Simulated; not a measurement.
# Hg2Sb: structure types compared, part 3 of 3

2 trial structures of Hg2Sb are relaxed, then compared.

DFT PBE, scalar-relativistic, plane waves, PAW. The steps go on from the part before.

### Step 7. Rough relaxation on the coarse mesh (candidate B)

The input, input.yaml:

```yaml
crystal:
  lattice:
    - [-2.3222353463, 2.3222353463, 3.8087047583]
    - [2.3222353463, -2.3222353463, 3.8087047583]
    - [2.3222353463, 2.3222353463, -3.8087047583]
  atoms:
    - { symbol: Hg, position: [0.593, 0.593, 0.0] }
    - { symbol: Hg, position: [0.407, 0.407, 0.0] }
    - { symbol: Sb, position: [0.0, 0.0, 0.0] }
basis:
  ecutwfc: 420
kpoints:
  mp_grid: { grid: [6, 6, 6] }
hamiltonian:
  xc: pbe
scf:
  occupations: { method: gaussian, width: 0.1 }
  lower_state_search: "off"
output:
  forces: true
  stress: true
  eigenvalues: true
relax:
  adjacent_minimum: "off"
  f_tol: 0.04
  max_steps: 70
  cell: { stress_tol: 0.4 }
```

On the command line:

```
$ dft run input.yaml --threads 1 --pin off --max-ram 2560MiB --backend cpu --events-out ev --progress --plain --runs-dir out
```

Log:

```text
Warning: RAYON_NUM_THREADS=1 ignored (pool sized by the plan → 1); use --threads N
[... 9 set-up lines as earlier in the session ...]
Crystal: 3 atoms, lattice volume = 82.158 Å³
Basis set: ecut = 420 eV, 1621 PW (Γ), exchange–correlation on 72×72×72 points (8 copies of the dense FFT grid, shifted against one another)
Bands: 33, of which v1, the nominal top of the filled ones, is band 28 counted from 1 (27 counted from 0)
Symmetry: 16 space group operations
Space group: I4/mmm (ITA 139), of the structure as read, at distance tolerance 4.3e-5 Å
k-points: 30 of 216
[... 8 set-up lines as earlier in the session ...]
SCF iter   1: F=—  HF=-34045.721725 eV  |F-HF|=—  |Δ(HF+E_count)|=         —  Δρ=1.17e-1  dr2=1.09e1  ethr=1.77e-3  ⟨swp⟩=6.4  Hψ=4517  notcnv=0
preconditioner: auto → LDOS  [metal: Δε(μ)=0.044 eV  Ē_g=11.838 eV  σ=0.100 eV  W_gap=0.24  n_scr=22 (ndim 8)  ℏωp=22.1 eV  f_vac=0.118  D(μ)=1.37/eV (n_scr^D=10)  β→1.0]
SCF iter   2: F=—  HF=-34042.979292 eV  |F-HF|=—  |Δ(HF+E_count)|=    2.74e0  Δρ=5.65e-2  dr2=2.70e0  ethr=1.77e-3  ⟨swp⟩=4.2  Hψ=2956  notcnv=0  defer=36
SCF iter   3: F=—  HF=-34042.216263 eV  |F-HF|=—  |Δ(HF+E_count)|=   7.63e-1  Δρ=1.43e-2  dr2=2.31e-1  ethr=1.77e-3  ⟨swp⟩=3.0  Hψ=2244  notcnv=0  defer=36
SCF iter   4: F=—  HF=-34042.148644 eV  |F-HF|=—  |Δ(HF+E_count)|=   6.76e-2  Δρ=1.79e-3  dr2=2.40e-3  ethr=4.21e-4  ⟨swp⟩=2.0  Hψ=1602  notcnv=0  defer=36
SCF iter   5: F=—  HF=-34042.148859 eV  |F-HF|=—  |Δ(HF+E_count)|=   2.15e-4  Δρ=3.71e-4  dr2=1.10e-4  ethr=4.37e-6  ⟨swp⟩=2.0  Hψ=1549  notcnv=0  defer=36
SCF iter   6: F=—  HF=-34042.148904 eV  |F-HF|=—  |Δ(HF+E_count)|=   4.52e-5  Δρ=1.48e-4  dr2=1.87e-5  ethr=2.00e-7  ⟨swp⟩=2.0  Hψ=1575  notcnv=0  defer=36
SCF iter   7: F=—  HF=-34042.148904 eV  |F-HF|=—  |Δ(HF+E_count)|=   1.30e-7  Δρ=3.15e-5  dr2=6.53e-7  ethr=3.39e-8  ⟨swp⟩=2.0  Hψ=1632  notcnv=0  defer=36
SCF iter   8: F=-34042.148904 eV  HF=-34042.148904 eV  |F-HF|=1.17e-8  |Δ(HF+E_count)|=   2.52e-7  Δρ=5.99e-6  dr2=3.49e-8  ethr=1.82e-10  ⟨swp⟩=11.7  Hψ=4891  notcnv=0
SCF 1 converged in 8 iterations: F = -34042.148904 eV  dr2 = 3.49e-8
relax step   1: F+E_penalty+E_count = -34042.14890388 eV  Δ(F+E_penalty+E_count) = +0.000e0 eV  max|allowed force component| = 3.081e2 eV/Å  Δτ_max = 0.0000 Å  P = +281.021 GPa  Ω = 82.158 Å³  (8 SCF iters, dr2 threshold 1.00e-7 eV, accepted)
Crystal: 3 atoms, lattice volume = 83.343 Å³
Basis set: ecut = 420 eV, 1629 PW (Γ), exchange–correlation on 72×72×72 points (8 copies of the dense FFT grid, shifted against one another)
[... 2 set-up lines as earlier in the session ...]
iter 1 solved again at ethr=1.49e-3 eV; its pass at ethr=3.10e-3 eV (dr2=8.22e-1 eV) is discarded
SCF iter   1: F=—  HF=-34099.468686 eV  |F-HF|=—  |Δ(HF+E_count)|=         —  Δρ=4.86e-2  dr2=8.24e-1  ethr=1.49e-3  ⟨swp⟩=1.0  Hψ=5594  notcnv=0
preconditioner: auto → LDOS  [metal: Δε(μ)=0.020 eV  Ē_g=11.424 eV  σ=0.100 eV  W_gap=0.11  n_scr=22 (ndim 8)  ℏωp=21.9 eV  f_vac=0.043  D(μ)=3.66/eV (n_scr^D=34)  β→1.0]
SCF iter   2: F=—  HF=-34099.412631 eV  |F-HF|=—  |Δ(HF+E_count)|=   5.61e-2  Δρ=1.24e-2  dr2=1.40e-1  ethr=1.49e-3  ⟨swp⟩=3.0  Hψ=2080  notcnv=0
SCF iter   3: F=—  HF=-34099.406262 eV  |F-HF|=—  |Δ(HF+E_count)|=   6.37e-3  Δρ=7.32e-3  dr2=6.89e-2  ethr=2.55e-4  ⟨swp⟩=2.7  Hψ=2151  notcnv=0  defer=29
SCF iter   4: F=—  HF=-34099.385698 eV  |F-HF|=—  |Δ(HF+E_count)|=   2.06e-2  Δρ=1.65e-3  dr2=4.55e-3  ethr=1.25e-4  ⟨swp⟩=2.0  Hψ=1431  notcnv=0  defer=29
SCF iter   5: F=—  HF=-34099.384475 eV  |F-HF|=—  |Δ(HF+E_count)|=   1.22e-3  Δρ=5.54e-4  dr2=4.38e-4  ethr=8.27e-6  ⟨swp⟩=2.0  Hψ=1396  notcnv=0  defer=29
SCF iter   6: F=—  HF=-34099.384400 eV  |F-HF|=—  |Δ(HF+E_count)|=   7.50e-5  Δρ=1.06e-4  dr2=2.66e-5  ethr=7.97e-7  ⟨swp⟩=2.0  Hψ=1388  notcnv=0  defer=29
SCF iter   7: F=—  HF=-34099.384360 eV  |F-HF|=—  |Δ(HF+E_count)|=   3.98e-5  Δρ=4.92e-5  dr2=2.71e-6  ethr=4.83e-8  ⟨swp⟩=2.0  Hψ=1404  notcnv=0  defer=29
SCF iter   8: F=-34099.384360 eV  HF=-34099.384360 eV  |F-HF|=1.84e-8  |Δ(HF+E_count)|=   7.18e-7  Δρ=1.17e-5  dr2=1.23e-7  ethr=5.45e-10  ⟨swp⟩=8.4  Hψ=4921  notcnv=0
SCF 2 converged in 8 iterations: F = -34099.384360 eV  dr2 = 1.23e-7
relax step   2: F+E_penalty+E_count = -34099.38435953 eV  Δ(F+E_penalty+E_count) = -5.724e1 eV  max|allowed force component| = 5.004e1 eV/Å  Δτ_max = 0.1945 Å  P = +58.331 GPa  Ω = 83.343 Å³  energy of the carried Pulay correction = -3.876e-3 eV  (8 SCF iters, dr2 threshold 3.00e-7 eV, accepted)
Crystal: 3 atoms, lattice volume = 86.996 Å³
Basis set: ecut = 420 eV, 1685 PW (Γ), exchange–correlation on 72×72×72 points (8 copies of the dense FFT grid, shifted against one another)
iter 1 solved again at ethr=7.76e-5 eV; its pass at ethr=3.10e-3 eV (dr2=4.27e-2 eV) is discarded
SCF iter   1: F=—  HF=-34103.560354 eV  |F-HF|=—  |Δ(HF+E_count)|=         —  Δρ=5.88e-3  dr2=4.10e-2  ethr=7.76e-5  ⟨swp⟩=2.0  Hψ=5059  notcnv=0
preconditioner: auto → LDOS  [metal: Δε(μ)=0.069 eV  Ē_g=10.717 eV  σ=0.100 eV  W_gap=0.37  n_scr=22 (ndim 8)  ℏωp=21.4 eV  f_vac=0.047  D(μ)=1.60/eV (n_scr^D=10)  β→1.0]
SCF iter   2: F=—  HF=-34103.552041 eV  |F-HF|=—  |Δ(HF+E_count)|=   8.31e-3  Δρ=1.35e-3  dr2=1.51e-3  ethr=7.46e-5  ⟨swp⟩=2.5  Hψ=1731  notcnv=0
SCF iter   3: F=—  HF=-34103.551894 eV  |F-HF|=—  |Δ(HF+E_count)|=   1.47e-4  Δρ=8.35e-4  dr2=8.72e-4  ethr=2.74e-6  ⟨swp⟩=2.0  Hψ=1757  notcnv=0
SCF iter   4: F=—  HF=-34103.551660 eV  |F-HF|=—  |Δ(HF+E_count)|=   2.33e-4  Δρ=3.17e-4  dr2=1.51e-4  ethr=1.58e-6  ⟨swp⟩=2.0  Hψ=1765  notcnv=0
SCF iter   5: F=—  HF=-34103.551603 eV  |F-HF|=—  |Δ(HF+E_count)|=   5.78e-5  Δρ=7.67e-5  dr2=9.10e-6  ethr=2.75e-7  ⟨swp⟩=2.0  Hψ=1402  notcnv=0
SCF iter   6: F=—  HF=-34103.551600 eV  |F-HF|=—  |Δ(HF+E_count)|=   2.22e-6  Δρ=2.40e-5  dr2=4.19e-7  ethr=1.65e-8  ⟨swp⟩=2.0  Hψ=1424  notcnv=0
SCF iter   7: F=-34103.551600 eV  HF=-34103.551600 eV  |F-HF|=4.82e-9  |Δ(HF+E_count)|=   7.66e-8  Δρ=3.67e-6  dr2=6.26e-9  ethr=5.45e-10  ⟨swp⟩=6.2  Hψ=4043  notcnv=0
SCF 3 converged in 7 iterations: F = -34103.551600 eV  dr2 = 6.26e-9
relax step   3: F+E_penalty+E_count = -34103.55160030 eV  Δ(F+E_penalty+E_count) = -4.167e0 eV  max|allowed force component| = 3.284e1 eV/Å  Δτ_max = 0.0117 Å  P = +36.754 GPa  Ω = 86.996 Å³  energy of the carried Pulay correction = -1.549e-2 eV  (7 SCF iters, dr2 threshold 3.00e-7 eV, accepted)
[... from here on, the SCF cycles and remarks between the steps are left out ...]
relax step   4: F+E_penalty+E_count = -34107.92638126 eV  Δ(F+E_penalty+E_count) = -4.375e0 eV  max|allowed force component| = 1.391e1 eV/Å  Δτ_max = 0.0521 Å  P = +14.371 GPa  Ω = 89.757 Å³  energy of the carried Pulay correction = -2.394e-2 eV  (7 SCF iters, dr2 threshold 3.00e-7 eV, accepted)
relax step   5: F+E_penalty+E_count = -34109.47592104 eV  Δ(F+E_penalty+E_count) = -1.550e0 eV  max|allowed force component| = 6.987e0 eV/Å  Δτ_max = 0.0501 Å  P = +5.990 GPa  Ω = 89.775 Å³  energy of the carried Pulay correction = -2.399e-2 eV  (6 SCF iters, dr2 threshold 3.00e-7 eV, accepted)
relax step   6: F+E_penalty+E_count = -34110.26734939 eV  Δ(F+E_penalty+E_count) = -7.914e-1 eV  max|allowed force component| = 3.283e0 eV/Å  Δτ_max = 0.0582 Å  P = +1.717 GPa  Ω = 88.109 Å³  energy of the carried Pulay correction = -1.893e-2 eV  (6 SCF iters, dr2 threshold 3.00e-7 eV, accepted)
relax step   7: F+E_penalty+E_count = -34110.60948145 eV  Δ(F+E_penalty+E_count) = -3.421e-1 eV  max|allowed force component| = 1.600e0 eV/Å  Δτ_max = 0.0558 Å  P = +0.263 GPa  Ω = 85.847 Å³  energy of the carried Pulay correction = -1.189e-2 eV  (6 SCF iters, dr2 threshold 3.00e-7 eV, accepted)
relax step   8: F+E_penalty+E_count = -34110.71813667 eV  Δ(F+E_penalty+E_count) = -1.087e-1 eV  max|allowed force component| = 4.036e-1 eV/Å  Δτ_max = 0.0881 Å  P = +4.111 GPa  Ω = 78.572 Å³  energy of the carried Pulay correction = +1.208e-2 eV  (6 SCF iters, dr2 threshold 3.00e-7 eV, accepted)
relax step   9: F+E_penalty+E_count = -34110.77259521 eV  Δ(F+E_penalty+E_count) = -5.446e-2 eV  max|allowed force component| = 2.825e-1 eV/Å  Δτ_max = 0.0513 Å  P = -0.750 GPa  Ω = 85.720 Å³  energy of the carried Pulay correction = -1.149e-2 eV  (6 SCF iters, dr2 threshold 3.00e-7 eV, accepted)
relax step  10: F+E_penalty+E_count = -34110.82057933 eV  Δ(F+E_penalty+E_count) = -4.798e-2 eV  max|allowed force component| = 4.011e-3 eV/Å  Δτ_max = 0.0268 Å  P = -0.380 GPa  Ω = 82.542 Å³  energy of the carried Pulay correction = -1.264e-3 eV  (5 SCF iters, dr2 threshold 3.00e-7 eV, accepted)
relax step  11: F+E_penalty+E_count = -34110.82681174 eV  Δ(F+E_penalty+E_count) = -6.232e-3 eV  max|allowed force component| = 3.621e-2 eV/Å  Δτ_max = 0.0066 Å  P = -0.194 GPa  Ω = 81.523 Å³  energy of the carried Pulay correction = +2.100e-3 eV  (5 SCF iters, dr2 threshold 3.00e-7 eV, accepted)
relax step  12: F+E_penalty+E_count = -34110.83930698 eV  Δ(F+E_penalty+E_count) = -1.250e-2 eV  max|allowed force component| = 3.544e-2 eV/Å  Δτ_max = 0.0000 Å  P = -0.326 GPa  Ω = 81.523 Å³  stress off target by 6.50e-1 GPa  SCF on the basis re-selected at this cell (its energy is not comparable with the rows above)  (5 SCF iters)
relax step  13: F+E_penalty+E_count = -34110.84723259 eV  Δ(F+E_penalty+E_count) = -7.926e-3 eV  max|allowed force component| = 2.698e-2 eV/Å  Δτ_max = 0.0013 Å  P = +0.241 GPa  Ω = 79.864 Å³  energy of the carried Pulay correction = +4.561e-4 eV  (5 SCF iters, dr2 threshold 3.00e-7 eV, accepted)
relax step  14: F+E_penalty+E_count = -34110.85567104 eV  Δ(F+E_penalty+E_count) = -8.438e-3 eV  max|allowed force component| = 1.563e-2 eV/Å  Δτ_max = 0.0080 Å  P = +0.806 GPa  Ω = 78.330 Å³  energy of the carried Pulay correction = +8.744e-4 eV  (5 SCF iters, dr2 threshold 3.00e-7 eV, accepted)
relax step  15: F+E_penalty+E_count = -34110.85940496 eV  Δ(F+E_penalty+E_count) = -3.734e-3 eV  max|allowed force component| = 4.423e-3 eV/Å  Δτ_max = 0.0044 Å  P = +0.616 GPa  Ω = 78.250 Å³  energy of the carried Pulay correction = +9.032e-4 eV  (5 SCF iters, dr2 threshold 3.00e-7 eV, accepted)
relax step  16: F+E_penalty+E_count = -34110.86124182 eV  Δ(F+E_penalty+E_count) = -1.837e-3 eV  max|allowed force component| = 1.739e-2 eV/Å  Δτ_max = 0.0035 Å  P = -0.089 GPa  Ω = 79.608 Å³  energy of the carried Pulay correction = +5.399e-4 eV  (4 SCF iters, dr2 threshold 3.00e-7 eV, accepted)
iter 1 solved again at ethr=4.57e-8 eV; its pass at ethr=3.10e-3 eV (dr2=2.51e-5 eV) is discarded
SCF iter   1: F=—  HF=-34110.860411 eV  |F-HF|=—  |Δ(HF+E_count)|=         —  Δρ=2.11e-4  dr2=2.08e-6  ethr=4.57e-8  ⟨swp⟩=3.6  Hψ=6508  notcnv=0
preconditioner: auto → Resta (q_TF=auto, 2.565 Å⁻¹)  ε∞=6.2  [insulator: Δε(μ)=0.118 eV  Ē_g=9.814 eV  σ=0.100 eV  W_gap=0.55  n_scr=30 (ndim 8)  ℏωp=22.4 eV  f_vac=0.000  D(μ)=1.13/eV (n_scr^D=2)  ε∞_Penn≈6.2]
SCF iter   2: F=—  HF=-34110.860548 eV  |F-HF|=—  |Δ(HF+E_count)|=   1.37e-4  Δρ=1.08e-4  dr2=5.90e-7  ethr=3.78e-9  ⟨swp⟩=1.7  Hψ=1166  notcnv=0
SCF iter   3: F=—  HF=-34110.860595 eV  |F-HF|=—  |Δ(HF+E_count)|=   4.67e-5  Δρ=3.93e-6  dr2=1.05e-8  ethr=1.07e-9  ⟨swp⟩=2.0  Hψ=1404  notcnv=0
SCF iter   4: F=—  HF=-34110.860595 eV  |F-HF|=—  |Δ(HF+E_count)|=  2.62e-10  Δρ=1.82e-6  dr2=2.03e-9  ethr=3.49e-12  ⟨swp⟩=6.1  Hψ=3968  notcnv=0
SCF iter   5: F=-34110.860595 eV  HF=-34110.860595 eV  |F-HF|=2.91e-11  |Δ(HF+E_count)|=   4.68e-9  Δρ=3.44e-7  dr2=8.32e-11  ethr=3.49e-12  ⟨swp⟩=4.0  Hψ=3110  notcnv=0
SCF 17 converged in 5 iterations: F = -34110.860595 eV  dr2 = 8.32e-11
relax step  17: F+E_penalty+E_count = -34110.86059514 eV  Δ(F+E_penalty+E_count) = +6.467e-4 eV  max|allowed force component| = 1.739e-2 eV/Å  Δτ_max = 0.0000 Å  P = -0.090 GPa  Ω = 79.608 Å³  stress off target by 1.25e-1 GPa  SCF on the basis re-selected at this cell (its energy is not comparable with the rows above)  (5 SCF iters)
basis re-selected at this cell: Δ(F+E_penalty+E_count) = +6.467e-4 eV, ΔP = -0.000 GPa vs the last step (what re-selecting the basis moved, of the pressure what is left beyond the Pulay correction that the steps carried, after the strain that the cell walked since its last selection, with what the two solves' SCF thresholds leave and, on support functions, any second-order correction that the steps lacked; it is no measure of the basis error at this ecutwfc). This SCF's stress stands 1.25e-1 GPa from its target on what of the cell is left free (relax.cell.stress_tol is 4.00e-1 GPa) and its largest allowed force component is 1.74e-2 eV/Å (relax.f_tol is 4.00e-2 eV/Å): within both
SCF converged after 5 iterations
Free energy (F): -34110.860595 eV
Harris-Foulkes:  -34110.860595 eV  (|F-HF|=2.91e-11)
Internal energy: -34110.854971 eV  (E = F + TS)
E sigma→0 (E₀):  -34110.857783 eV
Entropy (-TS):   -0.005624 eV (-1.875 meV/atom)
Fermi energy:    12.332806 eV
--- Per-component energies (eV) ---
  E_band       = -999.850565
  E_kinetic    = 1413.566115
  E_local      = -6929.440655  (includes V_loc(G=0)·N_el)
  E_nonlocal   = 505.720423
  E_hartree    = 3003.819610
  E_xc         = -579.092263
  E_vxc        = -620.476329  (∫ρ·V_xc dr)
  E_paw        = -24463.559601  (= ΣΔE_a)
  E_vpaw       = -1376.861287  (= ΣTr[D̂ρ^β])
  E_aug_tail   = 0.001851  (compensation charges beyond the density's cutoff)
  E_ewald      = -7061.870452
  E_smearing   = -0.005624  (= −TS)
  E_closure    = 0.000000  (closes the sum)
  Σ components = -34110.860595   (vs F -34110.860595, Δ=0.00e0)
--- Forces (eV/Å), atoms counted from 1 ---
  atom   1  Hg     0.00000000     0.00000000     0.01739111
  atom   2  Hg     0.00000000     0.00000000    -0.01739111
  atom   3  Sb    -0.00000000     0.00000000    -0.00000000
  max |Σ_I F_I| component: 3.79e-29 eV/Å
--- Stress (GPa, compression-positive) ---
       -0.124794       0.000000       0.000000
        0.000000      -0.124794       0.000000
        0.000000      -0.000000      -0.019785
  P = ⅓ Tr σ = -0.0898 GPa (-0.898 kbar)
--- Band table (eV; the first three rows and the last of 30) ---
  k-point 0: bands = ["-102.3558", "-102.3550", "-50.8284", "-50.8075", "-50.7949", "-50.7949", "-50.7881", "-50.7881", "-16.7811", "-16.7716", "-16.7716", "-16.7581", "-16.7536", "1.6727", "5.3373", "5.3479", "5.4346", "5.4372", "5.5794", "5.5794", "5.7881", "5.7881", "5.9134", "6.2329", "8.8210", "11.2003", "12.9029", "12.9029", "13.4028", "13.8132", "16.0262", "16.0262", "17.8111"]
  k-point 1: bands = ["-102.3557", "-102.3550", "-50.8280", "-50.8084", "-50.7952", "-50.7924", "-50.7903", "-50.7880", "-16.7803", "-16.7721", "-16.7720", "-16.7555", "-16.7545", "2.0506", "5.1908", "5.4296", "5.4417", "5.4467", "5.4621", "5.7108", "5.7225", "5.8032", "5.9792", "6.2886", "8.5984", "11.4006", "11.8480", "11.9655", "12.1489", "14.8280", "15.8989", "18.0094", "18.9187"]
  k-point 2: bands = ["-102.3556", "-102.3551", "-50.8270", "-50.8093", "-50.7958", "-50.7949", "-50.7882", "-50.7877", "-16.7785", "-16.7729", "-16.7729", "-16.7564", "-16.7504", "2.7858", "5.3298", "5.3525", "5.4413", "5.4458", "5.6040", "5.7248", "5.8456", "5.9072", "6.0014", "6.2959", "7.7603", "10.2627", "11.1593", "12.1784", "12.8816", "13.2393", "13.7723", "18.7925", "19.4528"]
  k-point 29: bands = ["-102.3554", "-102.3554", "-50.8244", "-50.8116", "-50.7962", "-50.7962", "-50.7868", "-50.7868", "-16.7814", "-16.7716", "-16.7716", "-16.7581", "-16.7536", "2.4038", "5.1157", "5.1939", "5.2479", "5.4177", "5.4177", "5.4920", "6.0157", "6.1212", "6.1212", "6.1712", "6.4505", "10.8914", "11.5736", "11.5736", "15.9377", "17.6480", "19.2267", "19.2267", "19.3674"]
--- Relaxed structure (15 steps of the walk, 15 accepted, 2 SCFs on fresh bases) ---
  F+E_penalty+E_count = -34110.86059514 eV   max|allowed force component| = 1.739e-2 eV/Å   (the final SCF, on the basis selected at the relaxed cell)
  cell:  # Å, volume = 79.6082 Å³
    - [-2.064790841977315, 2.064790841977315, 4.668158124784096]
    - [2.064790841977315, -2.064790841977315, 4.668158124784096]
    - [2.064790841977315, 2.064790841977315, -4.668158124784096]
  atoms:
    - { symbol: Hg, position: [0.6650899287211254, 0.6650899287211254, 3.933608049774027e-34] }
    - { symbol: Hg, position: [0.33491007127887445, 0.33491007127887445, 1.3898185326468253e-34] }
    - { symbol: Sb, position: [1.442298985052278e-18, 1.442298985052278e-18, -3.918275954112042e-34] }
```

It took 59 s on 1 thread of AMD EPYC 7B13 (Zen 3), shared host; peak memory 0.47 GiB.

The steps of the relaxation:

```
step  E - E(step 1) (eV/cell)  largest force component (eV/Å)  pressure (GPa)  volume (Å³)
   1                   0.0000                        308.0510          281.02        82.16
   2                 -57.2355                         50.0358           58.33        83.34
   3                 -61.4027                         32.8376           36.75        87.00
   4                 -65.7775                         13.9117           14.37        89.76
   5                 -67.3270                          6.9873            5.99        89.78
   6                 -68.1184                          3.2830            1.72        88.11
   7                 -68.4606                          1.6000            0.26        85.85
   8                 -68.5692                          0.4036            4.11        78.57
   9                 -68.6237                          0.2825           -0.75        85.72
  10                 -68.6717                          0.0040           -0.38        82.54
  11                 -68.6779                          0.0362           -0.19        81.52
  12                 -68.6904                          0.0354           -0.33        81.52
  13                 -68.6983                          0.0270            0.24        79.86
  14                 -68.7068                          0.0156            0.81        78.33
  15                 -68.7105                          0.0044            0.62        78.25
  16                 -68.7123                          0.0174           -0.09        79.61
  17                 -68.7117                          0.0174           -0.09        79.61
```

Step 1 is the start. Steps 12, 17 each repeat the geometry before them on a plane-wave basis chosen anew, so the energy can jump there without any move.

Lengths and angles in the start's conventional setting:

|  | before | after | change |
| --- | --- | --- | --- |
| a (Å) | 4.644 | 4.130 | -11.1 % |
| b (Å) | 4.644 | 4.130 | -11.1 % |
| c (Å) | 7.617 | 9.336 | +22.6 % |
| volume (Å³/atom) | 27.39 | 26.54 | -3.1 % |
| shortest distance (Å) | 1.417 | 3.083 | +117.6 % |
| space group (0.01 Å) | I4/mmm | I4/mmm | same |

The run keeps the 16 symmetry operations of the start, so it could not have lowered the symmetry.

### Step 8. Full relaxation (candidate B)

The input, input.yaml:

```yaml
crystal:
  lattice:
    - [-2.064790842, 2.064790842, 4.6681581248]
    - [2.064790842, -2.064790842, 4.6681581248]
    - [2.064790842, 2.064790842, -4.6681581248]
  atoms:
    - { symbol: Hg, position: [0.6650899287, 0.6650899287, 0.0] }
    - { symbol: Hg, position: [0.3349100713, 0.3349100713, 0.0] }
    - { symbol: Sb, position: [0.0, 0.0, 0.0] }
basis:
  ecutwfc: 420
kpoints:
  mp_grid: { grid: [16, 16, 16] }
hamiltonian:
  xc: pbe
scf:
  occupations: { method: gaussian, width: 0.1 }
output:
  forces: true
  stress: true
  eigenvalues: true
relax:
  adjacent_minimum: "off"
  f_tol: 0.01
  max_steps: 80
  cell: { stress_tol: 0.05 }
```

On the command line:

```
$ dft run input.yaml --threads 1 --pin off --max-ram 2560MiB --backend cpu --events-out ev --progress --plain --runs-dir out
```

Log, shortened:

```text
Warning: RAYON_NUM_THREADS=1 ignored (pool sized by the plan → 1); use --threads N
[...]
[... 4 set-up lines as earlier in the session ...]
[...]
Crystal: 3 atoms, lattice volume = 79.608 Å³
[...]
  cell:  # Å, volume = 79.3751 Å³
    - [-2.0630687698729653, 2.0630687698729653, 4.662265125611239]
    - [2.0630687698729653, -2.0630687698729653, 4.662265125611239]
    - [2.0630687698729653, 2.0630687698729653, -4.662265125611239]
  atoms:
    - { symbol: Hg, position: [0.6651235953233499, 0.6651235953233499, 2.5926516674514877e-36] }
    - { symbol: Hg, position: [0.3348764046766501, 0.3348764046766501, -3.0466219521757236e-36] }
    - { symbol: Sb, position: [-1.935456739574978e-21, -1.9354567395749664e-21, 1.3116771583853e-35] }
```

It took 1.8 min on 1 thread of AMD EPYC 7B13 (Zen 3), shared host; peak memory 0.93 GiB.

Step by step:

```
step  energy from step 1 (eV/cell)  largest force component (eV/Å)  pressure (GPa)  volume (Å³)
   1                        0.0000                          0.0014           -0.12        79.61
   2                       -0.0001                          0.0000            0.02        79.38
   3                       -0.0001                          0.0000            0.02        79.38
```

Step 1 is the start. Step 3 repeats the geometry before it on a plane-wave basis chosen anew for that cell, so its energy need not be comparable with the rows above.

Lengths and angles in the start's conventional setting:

|  | before | after | change |
| --- | --- | --- | --- |
| a (Å) | 4.130 | 4.126 | -0.1 % |
| b (Å) | 4.130 | 4.126 | -0.1 % |
| c (Å) | 9.336 | 9.325 | -0.1 % |
| volume (Å³/atom) | 26.54 | 26.46 | -0.3 % |
| shortest distance (Å) | 3.083 | 3.079 | -0.1 % |
| space group (0.01 Å) | I4/mmm | I4/mmm | same |

The run keeps the 16 symmetry operations of the start, so it could not have lowered the symmetry.

### Step 9. Ranking

This closing draws on all 3 parts.

Formation energies count from the elements, computed with the same settings in runs not shown here.

| candidate | start | space group at the end | atoms | volume (Å³/atom) | energy above the lowest (meV/atom) | gap on the mesh (eV) | formation energy (eV/atom) |
| --- | --- | --- | --- | --- | --- | --- | --- |
| A | anti-cadmium chloride type (R-3m, No. 166) | R-3m | 3 | 29.75 | 0.0 | 0.00 | +0.121 |
| B | anti-CaC2 type (I4/mmm, No. 139) | I4/mmm | 3 | 26.46 | 59.7 | 0.00 | +0.181 |

A (R-3m) is lowest, 60 meV/atom under B. Other structures, not tried here, may lie lower. The lowest formation energy here, +0.12 eV/atom, is positive, so the elements lie lower than the structures tried; another structure of the compound can lie lower. Spin-orbit coupling is left out for Hg, Sb. Where forces pass 15 eV/Å atoms stand far too close, the PAW spheres overlap strongly and those numbers are rough.
